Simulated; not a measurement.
# H6C70 slab: single point, part 2 of 2

The task, for H6C70 slab: 8 runs in a chain (single point).

DFT PBE, scalar-relativistic, plane waves, PAW. The steps go on from the part before.

### Step 6. Single point

Contents of input.yaml:

```yaml
crystal:
  lattice:
    - [9.84, 0.0, 0.0]
    - [-4.92, 8.5216899732, 0.0]
    - [0.0, 0.0, 21.35]
  atoms:
    - { symbol: C, position: [0.0, 0.0, 0.5784543326] }
    - { symbol: C, position: [0.0833333333, 0.1666666667, 0.5784543326] }
    - { symbol: C, position: [0.0, 0.0, 0.4215456674] }
    - { symbol: C, position: [0.1666666667, 0.0833333333, 0.4215456674] }
    - { symbol: C, position: [0.0, 0.25, 0.5784543326] }
    - { symbol: C, position: [0.0833333333, 0.4166666667, 0.5784543326] }
    - { symbol: C, position: [0.0, 0.25, 0.4215456674] }
    - { symbol: C, position: [0.1666666667, 0.3333333333, 0.4215456674] }
    - { symbol: C, position: [0.0, 0.5, 0.5784543326] }
    - { symbol: C, position: [0.0833333333, 0.6666666667, 0.5784543326] }
    - { symbol: C, position: [0.0, 0.5, 0.4215456674] }
    - { symbol: C, position: [0.1666666667, 0.5833333333, 0.4215456674] }
    - { symbol: C, position: [0.0, 0.75, 0.5784543326] }
    - { symbol: C, position: [0.0833333333, 0.9166666667, 0.5784543326] }
    - { symbol: C, position: [0.0, 0.75, 0.4215456674] }
    - { symbol: C, position: [0.1666666667, 0.8333333333, 0.4215456674] }
    - { symbol: C, position: [0.25, 0.0, 0.5784543326] }
    - { symbol: C, position: [0.3333333333, 0.1666666667, 0.5784543326] }
    - { symbol: C, position: [0.25, 0.0, 0.4215456674] }
    - { symbol: C, position: [0.4166666667, 0.0833333333, 0.4215456674] }
    - { symbol: C, position: [0.25, 0.25, 0.5784543326] }
    - { symbol: C, position: [0.3333333333, 0.4166666667, 0.5784543326] }
    - { symbol: C, position: [0.25, 0.25, 0.4215456674] }
    - { symbol: C, position: [0.4166666667, 0.3333333333, 0.4215456674] }
    - { symbol: C, position: [0.25, 0.5, 0.5784543326] }
    - { symbol: C, position: [0.3333333333, 0.6666666667, 0.5784543326] }
    - { symbol: C, position: [0.25, 0.5, 0.4215456674] }
    - { symbol: C, position: [0.4166666667, 0.5833333333, 0.4215456674] }
    - { symbol: C, position: [0.25, 0.75, 0.5784543326] }
    - { symbol: C, position: [0.3333333333, 0.9166666667, 0.5784543326] }
    - { symbol: C, position: [0.25, 0.75, 0.4215456674] }
    - { symbol: C, position: [0.4166666667, 0.8333333333, 0.4215456674] }
    - { symbol: C, position: [0.5, 0.0, 0.5784543326] }
    - { symbol: C, position: [0.5833333333, 0.1666666667, 0.5784543326] }
    - { symbol: C, position: [0.5, 0.0, 0.4215456674] }
    - { symbol: C, position: [0.6666666667, 0.0833333333, 0.4215456674] }
    - { symbol: C, position: [0.5, 0.25, 0.5784543326] }
    - { symbol: C, position: [0.5833333333, 0.4166666667, 0.5784543326] }
    - { symbol: C, position: [0.5, 0.25, 0.4215456674] }
    - { symbol: C, position: [0.6666666667, 0.3333333333, 0.4215456674] }
    - { symbol: C, position: [0.5, 0.5, 0.5784543326] }
    - { symbol: C, position: [0.5833333333, 0.6666666667, 0.5784543326] }
    - { symbol: C, position: [0.5, 0.5, 0.4215456674] }
    - { symbol: C, position: [0.6666666667, 0.5833333333, 0.4215456674] }
    - { symbol: C, position: [0.5, 0.75, 0.5784543326] }
    - { symbol: C, position: [0.5833333333, 0.9166666667, 0.5784543326] }
    - { symbol: C, position: [0.5, 0.75, 0.4215456674] }
    - { symbol: C, position: [0.6666666667, 0.8333333333, 0.4215456674] }
    - { symbol: C, position: [0.75, 0.0, 0.5784543326] }
    - { symbol: C, position: [0.8333333333, 0.1666666667, 0.5784543326] }
    - { symbol: C, position: [0.75, 0.0, 0.4215456674] }
    - { symbol: C, position: [0.9166666667, 0.0833333333, 0.4215456674] }
    - { symbol: C, position: [0.75, 0.25, 0.5784543326] }
    - { symbol: C, position: [0.8333333333, 0.4166666667, 0.5784543326] }
    - { symbol: C, position: [0.75, 0.25, 0.4215456674] }
    - { symbol: C, position: [0.9166666667, 0.3333333333, 0.4215456674] }
    - { symbol: C, position: [0.75, 0.5, 0.5784543326] }
    - { symbol: C, position: [0.8333333333, 0.6666666667, 0.5784543326] }
    - { symbol: C, position: [0.75, 0.5, 0.4215456674] }
    - { symbol: C, position: [0.9166666667, 0.5833333333, 0.4215456674] }
    - { symbol: C, position: [0.75, 0.75, 0.5784543326] }
    - { symbol: C, position: [0.8333333333, 0.9166666667, 0.5784543326] }
    - { symbol: C, position: [0.75, 0.75, 0.4215456674] }
    - { symbol: C, position: [0.9166666667, 0.8333333333, 0.4215456674] }
    - { symbol: C, position: [0.9166170881, 0.8332837548, 0.756440281] }
    - { symbol: C, position: [0.8333002809, 0.9166005619, 0.756440281] }
    - { symbol: C, position: [0.6666666667, 0.8332837548, 0.756440281] }
    - { symbol: C, position: [0.5833498595, 0.6666501405, 0.756440281] }
    - { symbol: C, position: [0.6666666667, 0.5833333333, 0.756440281] }
    - { symbol: C, position: [0.8333002809, 0.6666501405, 0.756440281] }
    - { symbol: H, position: [1.0445259892, 0.8972382053, 0.756440281] }
    - { symbol: H, position: [0.8972547315, 1.044509463, 0.756440281] }
    - { symbol: H, position: [0.6027122161, 0.8972382053, 0.756440281] }
    - { symbol: H, position: [0.4554409584, 0.6026956899, 0.756440281] }
    - { symbol: H, position: [0.6027122161, 0.4554244322, 0.756440281] }
    - { symbol: H, position: [0.8972547315, 0.6026956899, 0.756440281] }
scf:
  occupations: { method: gaussian, width: 0.05 }
output:
  forces: true
hamiltonian:
  xc: pbe
kpoints:
  mp_grid: { grid: [3, 3, 1] }
efield:
  axis: 3
  dipole_correction: true
```

On the command line:

```
$ dft run input.yaml --threads 8 --pin off --max-ram 14336MiB --backend cpu --events-out ev --progress --plain --runs-dir out
```

Output (excerpt; [...] marks lines left out):

```text
[...]
SCF converged after 10 iterations
Free energy (F): -17660.923335 eV
[...]
E sigma→0 (E₀):  -17660.917067 eV
Entropy (-TS):   -0.012537 eV (-0.165 meV/atom)
Fermi energy:    -0.296958 eV
Dipole field:    D = -0.000349 V/Å  (p = -0.003455 e·Å, saw-weighted, corrected)
Work function:   Φ+ = 4.2681 eV   Φ− = 4.2606 eV
Levels:          The Fermi level and band energies are counted from a zero that moves with the ramp; work functions are not
[...]
--- Forces (eV/Å), atoms counted from 1 ---
  atom   1  C     -0.01197782    -0.01121675     0.03320773
  atom   2  C      0.00134321    -0.01133208     0.06864093
  atom   3  C     -0.00018667    -0.00060829    -0.04132213
  atom   4  C     -0.00029792    -0.00020751    -0.06771126
  atom   5  C      0.00000000    -0.00022470     0.04451233
  atom   6  C      0.00000000     0.00000329     0.06779297
  atom   7  C      0.00000000    -0.00046200    -0.04110583
  atom   8  C      0.00001394    -0.00001017    -0.06757727
[...]
```

Wall time 10 s (8 threads of Intel Xeon 6975P-C (Granite Rapids), shared host); peak memory 6.2 GiB.

### Step 7. Single point

input.yaml, as its differences from that of step 6:

```diff
@@ -70,14 +70,14 @@
     - { symbol: C, position: [0.9166666667, 0.8333333333, 0.4215456674] }
-    - { symbol: C, position: [0.9166170881, 0.8332837548, 0.756440281] }
-    - { symbol: C, position: [0.8333002809, 0.9166005619, 0.756440281] }
-    - { symbol: C, position: [0.6666666667, 0.8332837548, 0.756440281] }
-    - { symbol: C, position: [0.5833498595, 0.6666501405, 0.756440281] }
-    - { symbol: C, position: [0.6666666667, 0.5833333333, 0.756440281] }
-    - { symbol: C, position: [0.8333002809, 0.6666501405, 0.756440281] }
-    - { symbol: H, position: [1.0445259892, 0.8972382053, 0.756440281] }
-    - { symbol: H, position: [0.8972547315, 1.044509463, 0.756440281] }
-    - { symbol: H, position: [0.6027122161, 0.8972382053, 0.756440281] }
-    - { symbol: H, position: [0.4554409584, 0.6026956899, 0.756440281] }
-    - { symbol: H, position: [0.6027122161, 0.4554244322, 0.756440281] }
-    - { symbol: H, position: [0.8972547315, 0.6026956899, 0.756440281] }
+    - { symbol: C, position: [0.9166170881, 0.8332837548, 0.775175644] }
+    - { symbol: C, position: [0.8333002809, 0.9166005619, 0.775175644] }
+    - { symbol: C, position: [0.6666666667, 0.8332837548, 0.775175644] }
+    - { symbol: C, position: [0.5833498595, 0.6666501405, 0.775175644] }
+    - { symbol: C, position: [0.6666666667, 0.5833333333, 0.775175644] }
+    - { symbol: C, position: [0.8333002809, 0.6666501405, 0.775175644] }
+    - { symbol: H, position: [1.0445259892, 0.8972382053, 0.775175644] }
+    - { symbol: H, position: [0.8972547315, 1.044509463, 0.775175644] }
+    - { symbol: H, position: [0.6027122161, 0.8972382053, 0.775175644] }
+    - { symbol: H, position: [0.4554409584, 0.6026956899, 0.775175644] }
+    - { symbol: H, position: [0.6027122161, 0.4554244322, 0.775175644] }
+    - { symbol: H, position: [0.8972547315, 0.6026956899, 0.775175644] }
 scf:
```

On the command line:

```
$ dft run input.yaml --threads 8 --pin off --max-ram 14336MiB --backend cpu --events-out ev --progress --plain --runs-dir out
```

Output (excerpt; [...] marks lines left out):

```text
Warning: RAYON_NUM_THREADS=8 ignored (pool sized by the plan → 8); use --threads N
[...]
[... 4 set-up lines as earlier in the session ...]
[...]
Crystal: 76 atoms, lattice volume = 1790.271 Å³
Basis set: ecut = 420 eV, 35123 PW (Γ), exchange–correlation on 144×144×288 points (8 copies of the dense FFT grid, shifted against one another)
Bands: 219, of which v1, the nominal top of the filled ones, is band 143 counted from 1 (142 counted from 0)
[... 2 set-up lines as earlier in the session ...]
k-points: 4 of 9 (time reversal used)
[...]
SCF converged after 10 iterations
Free energy (F): -17660.933481 eV
[...]
E sigma→0 (E₀):  -17660.927213 eV
Entropy (-TS):   -0.012538 eV (-0.165 meV/atom)
Fermi energy:    -0.291628 eV
Dipole field:    D = 0.000231 V/Å  (p = 0.002281 e·Å, saw-weighted, corrected)
Work function:   Φ+ = 4.2556 eV   Φ− = 4.2606 eV
Levels:          The Fermi level and band energies are counted from a zero that moves with the ramp; work functions are not
[...]
--- Forces (eV/Å), atoms counted from 1 ---
  atom   1  C     -0.00842027    -0.00807191     0.04018344
  atom   2  C      0.00077567    -0.00791236     0.06861138
  atom   3  C     -0.00011424    -0.00040682    -0.04121362
  atom   4  C     -0.00017175    -0.00012965    -0.06771543
  atom   5  C      0.00000000    -0.00098403     0.04308266
  atom   6  C      0.00000000     0.00000284     0.06779791
  atom   7  C      0.00000000    -0.00031283    -0.04113011
  atom   8  C      0.00001837    -0.00001273    -0.06762248
[...]
```

Run time: 10 s. Hardware: 8 threads of Intel Xeon 6975P-C (Granite Rapids), shared host; peak memory 6.1 GiB.

### Step 8. Single point

input.yaml, as its differences from that of step 7:

```diff
@@ -70,14 +70,14 @@
     - { symbol: C, position: [0.9166666667, 0.8333333333, 0.4215456674] }
-    - { symbol: C, position: [0.9166170881, 0.8332837548, 0.775175644] }
-    - { symbol: C, position: [0.8333002809, 0.9166005619, 0.775175644] }
-    - { symbol: C, position: [0.6666666667, 0.8332837548, 0.775175644] }
-    - { symbol: C, position: [0.5833498595, 0.6666501405, 0.775175644] }
-    - { symbol: C, position: [0.6666666667, 0.5833333333, 0.775175644] }
-    - { symbol: C, position: [0.8333002809, 0.6666501405, 0.775175644] }
-    - { symbol: H, position: [1.0445259892, 0.8972382053, 0.775175644] }
-    - { symbol: H, position: [0.8972547315, 1.044509463, 0.775175644] }
-    - { symbol: H, position: [0.6027122161, 0.8972382053, 0.775175644] }
-    - { symbol: H, position: [0.4554409584, 0.6026956899, 0.775175644] }
-    - { symbol: H, position: [0.6027122161, 0.4554244322, 0.775175644] }
-    - { symbol: H, position: [0.8972547315, 0.6026956899, 0.775175644] }
+    - { symbol: C, position: [0.9166170881, 0.8332837548, 0.81264637] }
+    - { symbol: C, position: [0.8333002809, 0.9166005619, 0.81264637] }
+    - { symbol: C, position: [0.6666666667, 0.8332837548, 0.81264637] }
+    - { symbol: C, position: [0.5833498595, 0.6666501405, 0.81264637] }
+    - { symbol: C, position: [0.6666666667, 0.5833333333, 0.81264637] }
+    - { symbol: C, position: [0.8333002809, 0.6666501405, 0.81264637] }
+    - { symbol: H, position: [1.0445259892, 0.8972382053, 0.81264637] }
+    - { symbol: H, position: [0.8972547315, 1.044509463, 0.81264637] }
+    - { symbol: H, position: [0.6027122161, 0.8972382053, 0.81264637] }
+    - { symbol: H, position: [0.4554409584, 0.6026956899, 0.81264637] }
+    - { symbol: H, position: [0.6027122161, 0.4554244322, 0.81264637] }
+    - { symbol: H, position: [0.8972547315, 0.6026956899, 0.81264637] }
 scf:
```

On the command line:

```
$ dft run input.yaml --threads 8 --pin off --max-ram 14336MiB --backend cpu --events-out ev --progress --plain --runs-dir out
```

Output (excerpt; [...] marks lines left out):

```text
Warning: RAYON_NUM_THREADS=8 ignored (pool sized by the plan → 8); use --threads N
[...]
[... 4 set-up lines as earlier in the session ...]
[...]
Crystal: 76 atoms, lattice volume = 1790.271 Å³
Basis set: ecut = 420 eV, 35123 PW (Γ), exchange–correlation on 144×144×288 points (8 copies of the dense FFT grid, shifted against one another)
Bands: 219, of which v1, the nominal top of the filled ones, is band 143 counted from 1 (142 counted from 0)
[... 2 set-up lines as earlier in the session ...]
k-points: 4 of 9 (time reversal used)
[...]
SCF converged after 10 iterations
Free energy (F): -17660.918937 eV
[...]
E sigma→0 (E₀):  -17660.912669 eV
Entropy (-TS):   -0.012538 eV (-0.165 meV/atom)
Fermi energy:    -0.290292 eV
Dipole field:    D = 0.000321 V/Å  (p = 0.003179 e·Å, saw-weighted, corrected)
Work function:   Φ+ = 4.2536 eV   Φ− = 4.2604 eV
Levels:          The Fermi level and band energies are counted from a zero that moves with the ramp; work functions are not
[...]
--- Forces (eV/Å), atoms counted from 1 ---
  atom   1  C     -0.00409450    -0.00410045     0.04203737
  atom   2  C      0.00034718    -0.00416328     0.06817613
  atom   3  C     -0.00005508    -0.00020763    -0.04116361
  atom   4  C     -0.00008180    -0.00006395    -0.06773312
  atom   5  C      0.00000000    -0.00103262     0.04185691
  atom   6  C      0.00000000     0.00000273     0.06777421
  atom   7  C      0.00000000    -0.00016263    -0.04114437
  atom   8  C      0.00001144    -0.00000895    -0.06768765
[...]
```

Wall time 10 s (8 threads of Intel Xeon 6975P-C (Granite Rapids), shared host); peak memory 6.1 GiB.

### Step 9. Single point

input.yaml, as its differences from that of step 8:

```diff
@@ -70,14 +70,14 @@
     - { symbol: C, position: [0.9166666667, 0.8333333333, 0.4215456674] }
-    - { symbol: C, position: [0.9166170881, 0.8332837548, 0.81264637] }
-    - { symbol: C, position: [0.8333002809, 0.9166005619, 0.81264637] }
-    - { symbol: C, position: [0.6666666667, 0.8332837548, 0.81264637] }
-    - { symbol: C, position: [0.5833498595, 0.6666501405, 0.81264637] }
-    - { symbol: C, position: [0.6666666667, 0.5833333333, 0.81264637] }
-    - { symbol: C, position: [0.8333002809, 0.6666501405, 0.81264637] }
-    - { symbol: H, position: [1.0445259892, 0.8972382053, 0.81264637] }
-    - { symbol: H, position: [0.8972547315, 1.044509463, 0.81264637] }
-    - { symbol: H, position: [0.6027122161, 0.8972382053, 0.81264637] }
-    - { symbol: H, position: [0.4554409584, 0.6026956899, 0.81264637] }
-    - { symbol: H, position: [0.6027122161, 0.4554244322, 0.81264637] }
-    - { symbol: H, position: [0.8972547315, 0.6026956899, 0.81264637] }
+    - { symbol: C, position: [0.9166170881, 0.8332837548, 0.8829039813] }
+    - { symbol: C, position: [0.8333002809, 0.9166005619, 0.8829039813] }
+    - { symbol: C, position: [0.6666666667, 0.8332837548, 0.8829039813] }
+    - { symbol: C, position: [0.5833498595, 0.6666501405, 0.8829039813] }
+    - { symbol: C, position: [0.6666666667, 0.5833333333, 0.8829039813] }
+    - { symbol: C, position: [0.8333002809, 0.6666501405, 0.8829039813] }
+    - { symbol: H, position: [1.0445259892, 0.8972382053, 0.8829039813] }
+    - { symbol: H, position: [0.8972547315, 1.044509463, 0.8829039813] }
+    - { symbol: H, position: [0.6027122161, 0.8972382053, 0.8829039813] }
+    - { symbol: H, position: [0.4554409584, 0.6026956899, 0.8829039813] }
+    - { symbol: H, position: [0.6027122161, 0.4554244322, 0.8829039813] }
+    - { symbol: H, position: [0.8972547315, 0.6026956899, 0.8829039813] }
 scf:
```

On the command line:

```
$ dft run input.yaml --threads 8 --pin off --max-ram 14336MiB --backend cpu --events-out ev --progress --plain --runs-dir out
```

Output (excerpt; [...] marks lines left out):

```text
[...]
SCF converged after 9 iterations
Free energy (F): -17660.905753 eV
[...]
E sigma→0 (E₀):  -17660.899484 eV
Entropy (-TS):   -0.012538 eV (-0.165 meV/atom)
Fermi energy:    -0.291860 eV
Dipole field:    D = 0.000053 V/Å  (p = 0.000528 e·Å, saw-weighted, corrected)
Work function:   Φ+ = 4.2591 eV   Φ− = 4.2604 eV
Levels:          The Fermi level and band energies are counted from a zero that moves with the ramp; work functions are not
[...]
--- Forces (eV/Å), atoms counted from 1 ---
  atom   1  C     -0.00119157    -0.00123492     0.04125650
  atom   2  C      0.00012133    -0.00138837     0.06781314
  atom   3  C     -0.00002429    -0.00009496    -0.04115801
  atom   4  C     -0.00005585    -0.00003392    -0.06775558
  atom   5  C      0.00000000    -0.00046185     0.04131435
  atom   6  C      0.00000000     0.00000271     0.06776996
  atom   7  C      0.00000000    -0.00007851    -0.04115415
  atom   8  C     -0.00000062    -0.00000168    -0.06774241
[...]
```

Wall time 10 s (8 threads of Intel Xeon 6975P-C (Granite Rapids), shared host); peak memory 6.1 GiB.

### Step 10. The runs side by side

The summary covers parts 1 to 2.

| step | energy above the lowest (eV) | gap on the mesh (eV) | time |
| --- | --- | --- | --- |
| 2 | 0.625 | n/a | 12 s |
| 3 | 0.308 | n/a | 11 s |
| 4 | 0.143 | n/a | 10 s |
| 5 | 0.059 | n/a | 11 s |
| 6 | 0.010 | n/a | 10 s |
| 7 | 0.000 | n/a | 10 s |
| 8 | 0.015 | n/a | 10 s |
| 9 | 0.028 | n/a | 10 s |

**Reading.** The values hold for the settings typed; their convergence was not tested in this session.
